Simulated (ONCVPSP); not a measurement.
# An ONCV potential for scandium, from input to tests

Aim: build the potential from the settings below, then test how well it stands in for the atom: other configurations, scattering, ghost states and the plane-wave cutoff that it needs.

Program: ONCVPSP 4.0.1. Reference atom: PBE, scalar-relativistic, spherical and spin-unpolarised. All values are calculated.

### 1 Starting point

Typed settings, in words:

| Item | Value |
| --- | --- |
| element | scandium (Sc, Z = 21) |
| type | optimised norm-conserving Vanderbilt (ONCV) |
| frozen core | [Ne] |
| valence charge | 11 |
| reference configuration | 3s2 3p6 3d1 4s2 |
| partial waves | 3s+4s: rc 1.70 bohr, ncon 4, nbas 7, qcut 8.9 1/bohr, 2 projectors; 3p: rc 1.85 bohr, ncon 3, nbas 6, qcut 6.1 1/bohr, 2 projectors, debl 0.6 Ha; 3d: rc 1.35 bohr, ncon 4, nbas 7, qcut 5.9 1/bohr, 2 projectors, debl 1.5 Ha |
| local potential | polynomial inside 0.85 bohr (lpopt 5, dvloc0 0 Ha) |
| core correction | Teter function fitted to the true core (icmod 2), fcfact 0.2 |

### 2 Generating the potential

File Sc.dat:

```
# ATOM AND REFERENCE CONFIGURATION
# atsym  z   nc   nv     iexc    psfile
  Sc 21.00    3    4        4      upf
#
#   n    l    f
    1    0    2.00
    2    0    2.00
    2    1    6.00
    3    0    2.00
    3    1    6.00
    3    2    1.00
    4    0    2.00
#
# PSEUDOPOTENTIAL AND OPTIMIZATION
# lmax
    2
#
#   l,   rc,      ep,       ncon, nbas, qcut
    0    1.70    0.00    4    7    8.90
    1    1.85    0.00    3    6    6.10
    2    1.35    0.00    4    7    5.90
#
# LOCAL POTENTIAL
# lloc, lpopt,  rc(5),   dvloc0
    4    5    0.85    0.00
#
# VANDERBILT-KLEINMAN-BYLANDER PROJECTORs
# l, nproj, debl
    0    2    1.70
    1    2    0.60
    2    2    1.50
#
# MODEL CORE CHARGE
# icmod, fcfact, rcfact
    2    0.20    0.70
#
# LOG DERIVATIVE ANALYSIS
# epsh1, epsh2, depsh
   -4.00    5.00    0.02
#
# OUTPUT GRID
# rlmax, drl
    6.00    0.01
#
# TEST CONFIGURATIONS
# ncnf
    4
# nvcnf
#   n    l    f
    4
    3    0    2.00
    3    1    6.00
    3    2    1.00
    4    0    1.00
#
    4
    3    0    2.00
    3    1    6.00
    3    2    1.00
    4    0    0.00
#
    4
    3    0    2.00
    3    1    6.00
    3    2    0.00
    4    0    0.00
#
    4
    3    0    2.00
    3    1    6.00
    3    2    1.50
    4    0    1.50
#
```

On the command line:

```sh
$ oncvpsp.x < Sc.dat > Sc.out
```

Output in Sc.out (without the consistency checks and plot data):

```text
ONCVPSP  (Optimized Norm-Conservinng Vanderbilt PSeudopotential)
scalar-relativistic version 4.0.1

#   n    l    f        energy (Ha)
    1    0    2.00    -1.6159673E+02
    2    0    2.00    -1.7431266E+01
    2    1    6.00    -1.4268282E+01
    3    0    2.00    -2.0226482E+00
    3    1    6.00    -1.2356802E+00
    3    2    1.00    -1.1882432E-01
    4    0    2.00    -1.5372740E-01

Reference configufation results
  iterations    25
  all-electron total energy (Ha)   -7.64056381D+02

Begin loop to  construct optimized pseudo wave functions
and semi-local pseudopoentials for all angular momenta

Calculating optimized projector #   1

 for l=   0

    Fraction of norm inside rc  0.927083
    Optimizing pswf for qcut=   8.90 a_B^-1,  ecut=  39.65 Ha
    Residual kinetic energy error=  5.59D-08 Ha

    Energy error per electron        Cutoff
         Ha          eV             Ha
         0.01000     0.27211       15.75
         0.00100     0.02721       21.82
         0.00010     0.00272       26.88
         0.00001     0.00027       31.02

Calculating optimized projector #   2

 for l=   0

    Fraction of norm inside rc  0.040733
    Optimizing pswf for qcut=   8.90 a_B^-1,  ecut=  39.65 Ha
    Residual kinetic energy error=  5.33D-09 Ha

    Energy error per electron        Cutoff
         Ha          eV             Ha
         0.01000     0.27211        5.93
         0.00100     0.02721       17.84
         0.00010     0.00272       24.16
         0.00001     0.00027       29.00

WARNING wellstate: negative energy specified for n= 4 l=  1
WARNING scattering state with energy  0.25000000
WARNING will be used for the first projector

   Wellstate for l =  1  n =  4
     eigenvalue =   0.2500
     asymptotic potential =   0.7500
     half-point radius =  3.6238

Calculating optimized projector #   1

 for l=   1

    Fraction of norm inside rc  0.913226
    Optimizing pswf for qcut=   6.09 a_B^-1,  ecut=  18.55 Ha
    Residual kinetic energy error=  2.04D-05 Ha

    Energy error per electron        Cutoff
         Ha          eV             Ha
         0.01000     0.27211       11.46
         0.00100     0.02721       14.45
         0.00010     0.00272       16.84
         0.00001     0.00027       23.96

Calculating optimized projector #   2

 for l=   1

    Fraction of norm inside rc  0.104000
    Optimizing pswf for qcut=   6.09 a_B^-1,  ecut=  18.55 Ha
    Residual kinetic energy error=  1.85D-05 Ha

    Energy error per electron        Cutoff
         Ha          eV             Ha
         0.01000     0.27211       10.33
         0.00100     0.02721       13.75
         0.00010     0.00272       16.61
         0.00001     0.00027       20.39

   Wellstate for l =  2  n =  4
     eigenvalue =   1.3812
     asymptotic potential =   1.8812
     half-point radius =  2.6682

Calculating optimized projector #   1

 for l=   2

    Fraction of norm inside rc  0.398386
    Optimizing pswf for qcut=   5.89 a_B^-1,  ecut=  17.32 Ha
    Residual kinetic energy error=  8.69D-02 Ha

    Energy error per electron        Cutoff
         Ha          eV             Ha
         0.01000     0.27211       65.76
         0.00100     0.02721       91.46
         0.00010     0.00272      106.49
         0.00001     0.00027      165.68

Calculating optimized projector #   2

 for l=   2

    Fraction of norm inside rc  0.197254
    Optimizing pswf for qcut=   5.89 a_B^-1,  ecut=  17.32 Ha
    Residual kinetic energy error=  1.46D-01 Ha

    Energy error per electron        Cutoff
         Ha          eV             Ha
         0.01000     0.27211       27.17
         0.00100     0.02721       93.25
         0.00010     0.00272      130.79
         0.00001     0.00027      174.26

Construct Vanderbilt / Kleinmman-Bylander projectors

B matrix Hermiticity error, ll=   0
   1   2    1.0385E-04

  Orthonormal projector coefficients  1.3222E+01  1.5939E+00

B matrix Hermiticity error, ll=   1
   1   2    1.1090E-04

  Orthonormal projector coefficients -4.7347E+00  4.4320E+00

B matrix Hermiticity error, ll=   2
   1   2    1.1752E-04

  Orthonormal projector coefficients -2.1540E+01 -4.6217E+00

Model core correction analysis
  based on d2Exc/dn_idn_j

d2excae - all-electron derivatives

   -4.135244D-02   -3.757745D-02   -2.235542D-02   -2.253572D-03
   -3.757789D-02   -3.549766D-02   -2.277396D-02   -2.811295D-03
   -2.235597D-02   -2.277433D-02   -2.146086D-02   -1.129068D-02
   -2.253129D-03   -2.810585D-03   -1.128688D-02   -2.936797D-02

d2excps - pseudofunction derivatives with no core correction

   -4.452582D-02   -3.894021D-02   -2.385668D-02   -2.599602D-03
   -3.894110D-02   -3.694997D-02   -2.460585D-02   -2.913571D-03
   -2.385725D-02   -2.460627D-02   -2.266903D-02   -1.135402D-02
   -2.599225D-03   -2.912873D-03   -1.135022D-02   -2.939019D-02

rms 2nd derivative error    1.342644E-03

amplitude prefactor, scale prefactor
    7.6798    1.2272

d2excps - pseudofunction derivatives with core correction

   -3.941776D-02   -3.696027D-02   -2.367054D-02   -2.174490D-03
   -3.696041D-02   -3.597040D-02   -2.463856D-02   -2.731591D-03
   -2.367102D-02   -2.463899D-02   -2.296333D-02   -1.131479D-02
   -2.174035D-03   -2.730882D-03   -1.131099D-02   -2.935668D-02

rms 2nd derivative error    1.043586E-03

Pseudoatom total energy  -46.575163

Diagnostic tests using Vanderbilt-Kleinman-Bylander pseudopotentials
  1 or more projectors used as specified by nproj input data

   l    rcore       rmatch      e in        delta e   norm test  slope test

   0   1.7075628   1.7594081  -2.0226482   0.0000005   1.0000981   1.0000940
   0   1.7075628   1.7594081  -0.1537274   0.0000020   1.0000276   1.0000232

   1   1.8567285   1.9131028  -1.2356802  -0.0000225   1.0000954   1.0000861
   1   1.8567285   1.9131028   0.2500000   0.0000071   1.0000775   1.0000775

   2   1.3522451   1.3933022  -0.1188243   0.0000054   1.0000477   1.0000386
   2   1.3522451   1.3933022   1.3811757  -0.0000019   1.0002083   1.0002083

 Testing for bound ghosts
   n   l    E NL Schr. Eq   E Basis Diag.   E Cutoff

   1   0       -2.022648       -2.022643     65.09
   2   0       -0.153725       -0.067604     65.09

   2   1       -1.235703       -1.235647     45.19

   3   2       -0.118819       -0.087777    140.68

 Testing for highly-localized positive-energy ghosts
       l    <radius>/rc     E Basis Diag.   E Cutoff

       0        0.814546        8.126716     65.09  WARNING - GHOST(+)

Test configuration 0

   n   l     f        eae           eps        diff
   1   0  2.0000 -161.59672778
   2   0  2.0000  -17.43126625
   2   1  6.0000  -14.26828191
   3   0  2.0000   -2.02264824   -2.02264771    5.23D-07
   3   1  6.0000   -1.23568018   -1.23570265   -2.25D-05
   3   2  1.0000   -0.11882432   -0.11881889    5.43D-06
   4   0  2.0000   -0.15372740   -0.15372537    2.03D-06

    Total energies and differences
      AE_ref= -7.64056381D+02  AE_tst= -7.64056381D+02  dif=  0.00D+00
      PS_ref= -4.65751633D+01  PS_tst= -4.65751633D+01  dif= -3.13D-13
      PSP excitation error=  3.13D-13

Test configuration 1

   n   l     f        eae           eps        diff
   1   0  2.0000 -161.85843306
   2   0  2.0000  -17.68871219
   2   1  6.0000  -14.52609926
   3   0  2.0000   -2.27982166   -2.28012674   -3.05D-04
   3   1  6.0000   -1.49277546   -1.49295818   -1.83D-04
   3   2  1.0000   -0.36630113   -0.36636012   -5.90D-05
   4   0  1.0000   -0.35748841   -0.35749858   -1.02D-05

    Total energies and differences
      AE_ref= -7.64056381D+02  AE_tst= -7.63802925D+02  dif=  2.53D-01
      PS_ref= -4.65751633D+01  PS_tst= -4.63216890D+01  dif=  2.53D-01
      PSP excitation error= -1.80D-05

Test configuration 2

   n   l     f        eae           eps        diff
   1   0  2.0000 -162.17493495
   2   0  2.0000  -17.99960394
   2   1  6.0000  -14.83746569
   3   0  2.0000   -2.58722222   -2.58810068   -8.78D-04
   3   1  6.0000   -1.79893168   -1.79940431   -4.73D-04
   3   2  1.0000   -0.65823575   -0.65842031   -1.85D-04

    Total energies and differences
      AE_ref= -7.64056381D+02  AE_tst= -7.63333718D+02  dif=  7.23D-01
      PS_ref= -4.65751633D+01  PS_tst= -4.58524208D+01  dif=  7.23D-01
      PSP excitation error= -7.97D-05

Test configuration 3

psatom: WARNING lschvkbb convergence error n,l,iter=   3   2   4
ea(ii),et,emin,emax -1.294627E-01 -1.424090E-01 -1.424090E-01 -1.424090E-01
run_config: WARNING for fully non-local PS atom, stg. 1
 WARNING no output for configuration 4

Test configuration 4

   n   l     f        eae           eps        diff
   1   0  2.0000 -161.53596804
   2   0  2.0000  -17.35869573
   2   1  6.0000  -14.19679801
   3   0  2.0000   -1.95944408   -1.95967938   -2.35D-04
   3   1  6.0000   -1.17585569   -1.17608348   -2.28D-04
   3   2  1.5000   -0.07653237   -0.07662810   -9.57D-05
   4   0  1.5000   -0.13967986   -0.13963355    4.63D-05

    Total energies and differences
      AE_ref= -7.64056381D+02  AE_tst= -7.64031405D+02  dif=  2.50D-02
      PS_ref= -4.65751633D+01  PS_tst= -4.65502074D+01  dif=  2.50D-02
      PSP excitation error=  2.03D-05
```

Wall time 2.4 s (1 thread of Intel Xeon 6975P-C, shared host).

The projector energies used in the p channel were -1.236, 0.250 Ha; the program set a typed value aside.

Partial waves on a coarse radial grid (AE all-electron, PS pseudo):

```
r (bohr)    3p AE   3p PS
   0.093  -0.3347  0.0236
   0.185  -0.5036  0.0910
   0.278  -0.3639  0.1964
   0.370  -0.0774  0.3270
   0.463   0.2377  0.4723
   0.555   0.5105  0.6158
   0.648   0.7233  0.7476
   0.740   0.8685  0.8549
   0.833   0.9551  0.9330
   0.925   0.9920  0.9775
   1.018   0.9913  0.9897
   1.110   0.9636  0.9731
   1.203   0.9171  0.9329
   1.295   0.8596  0.8766
   1.388   0.7952  0.8095
   1.480   0.7292  0.7389
   1.573   0.6627  0.6678
   1.665   0.5991  0.6009
   1.758   0.5381  0.5384
   1.850   0.4819  0.4818
   1.943   0.4294  0.4294
   2.035   0.3819  0.3819
   2.128   0.3384  0.3384
   2.220   0.2996  0.2996
   2.313   0.2644  0.2644
   2.405   0.2333  0.2333
```

Densities times 4π (e/bohr³); a dash where the program caps the true core:

```
r (bohr)  pseudo valence  true core  model core
   0.093           3.039          –       88.52
   0.278           6.137          –       57.12
   0.463           10.09       45.7       22.85
   0.648           12.24      5.389       5.088
   0.833           11.35     0.6018      0.4687
   1.018           8.281      0.066    0.003241
   1.203           5.124   0.007272    0.001882
   1.388           2.884  0.0008093   3.103e-05
   1.573           1.559  9.101e-05   8.624e-05
   1.758          0.8607  1.037e-05   5.342e-07
   1.943          0.5046  1.182e-06   8.863e-06
   2.128          0.3195  1.205e-07           0
   2.313          0.2206          0           0
```

### 3 Transferability, from the output's test configurations

1 test gave no usable energy difference (3s2 3p6 3d0 4s0).

Excitation and ionisation energies from 3s2 3p6 3d1 4s2, with the error of the potential.

```tsv
valence configuration	charge	ΔE all-electron (eV)	error AE − PS (meV)
3s2 3p6 3d1 4s1	+1	6.897	-0.5
3s2 3p6 3d1 4s0	+2	19.665	-2.2
3s2 3p6 3d1.5 4s1.5	0	0.680	+0.6
```

### 4 Logarithmic derivatives

Taken from the files of the generation run. The phase is arctan(r·R′/R) of the radial function R, unwrapped, with energies in Ha. A pole is an energy at which the radial function vanishes at the test radius. The pseudo phase is shifted by a multiple of π to meet the all-electron one at the reference energy. Levels narrower than the energy grid can be missing from the poles. The last column is the largest difference on the grid between −0.5 and +0.5 Ha.

| channel | radius (bohr) | reference (Ha) | poles AE | poles PS | window around the reference with phases within 0.05 rad (Ha) | largest difference near zero (rad) |
| --- | --- | --- | --- | --- | --- | --- |
| s | 1.73 | -0.15 | -1.58 | -1.58 | the whole range | 0.000 |
| p | 1.88 | -1.24 | -0.87 | -0.87, 4.57 | below 4.8 | 0.000 |
| d | 1.37 | -0.12 | 1.62 | 1.62 | below 4.1 | 0.000 |

Phases (rad) along the scan:

```
E (Ha)    p AE    p PS    s AE    s PS
 -3.98   1.299   1.300   1.197   1.197
 -3.50   1.265   1.265   1.104   1.104
 -3.02   1.212   1.212   0.884   0.884
 -2.54   1.118   1.118  -0.027  -0.027
 -2.06   0.876   0.876  -1.263  -1.263
 -1.58  -0.329  -0.329  -1.570  -1.570
 -1.10  -1.422  -1.422  -1.707  -1.707
 -0.62  -1.673  -1.673  -1.811  -1.811
 -0.14  -1.822  -1.822  -1.925  -1.925
  0.34  -1.992  -1.992  -2.092  -2.092
  0.82  -2.302  -2.302  -2.402  -2.403
  1.30  -3.040  -3.040  -3.039  -3.041
  1.78  -3.906  -3.909  -3.783  -3.786
  2.26  -4.284  -4.287  -4.178  -4.181
  2.74  -4.451  -4.455  -4.369  -4.372
  3.22  -4.544  -4.550  -4.476  -4.480
  3.70  -4.605  -4.615  -4.546  -4.550
  4.18  -4.650  -4.668  -4.595  -4.600
  4.66  -4.686  -4.723  -4.633  -4.639
```

### 5 Convergence and ghost test

From the same output: the cutoffs (Ha) at which the residual kinetic energy of the hardest occupied pseudo-wave falls to 1 and 0.1 mHa per electron are 91 Ha and 106 Ha.

The program's own ghost test: no bound ghost flagged; GHOST(+) flagged for s at 221.1 eV.

Cutoff (Ha) at which the first wave of each channel reaches a given error (Ha per electron):

```
  error     s     p      d
1.0e-02  15.7  11.5   65.8
3.2e-03  18.9  13.0   82.8
1.0e-03  21.8  14.5   91.5
3.2e-04  24.6  15.7   98.1
1.0e-04  26.9  16.8  106.5
3.2e-05  29.0  18.0  132.5
1.0e-05  31.0  24.0  165.7
```

### 6 What came out

| quantity | value |
| --- | --- |
| cutoffs for 1 and 0.1 mHa per electron, occupied waves | 91 Ha and 106 Ha |
| bound ghosts | none found |
| GHOST(+) flags | s at 221 eV |
| largest test error (AE − PS) | -2.2 meV, for 3s2 3p6 3d1 4s0 (1 test unsolved) |
| largest phase difference near zero energy, channels read | 0.000 rad |
| rms error of d²Exc/dn², without and with the model core | 1.34 and 1.04 mHa |
| projector energies reset by the program | p: -1.236, 0.250 Ha |

What this shows: By total energies transferability is very good where solved: the largest error is 2.2 meV on 19.7 eV, for 3s2 3p6 3d1 4s0. Of the tests 1 gave no usable energy difference, which is a warning in itself. The potential is very hard: the looser tolerance needs 91 Ha. At the looser tolerance the 3d wave is the slowest; 3s needs 22 Ha. No bound ghost shows below the valence levels. Near zero energy the phases of the channels with partial waves agree within 0.001 rad. The program also flags highly localised states, GHOST(+) (s). These are tests on the free atom; a crystal test is still owed.
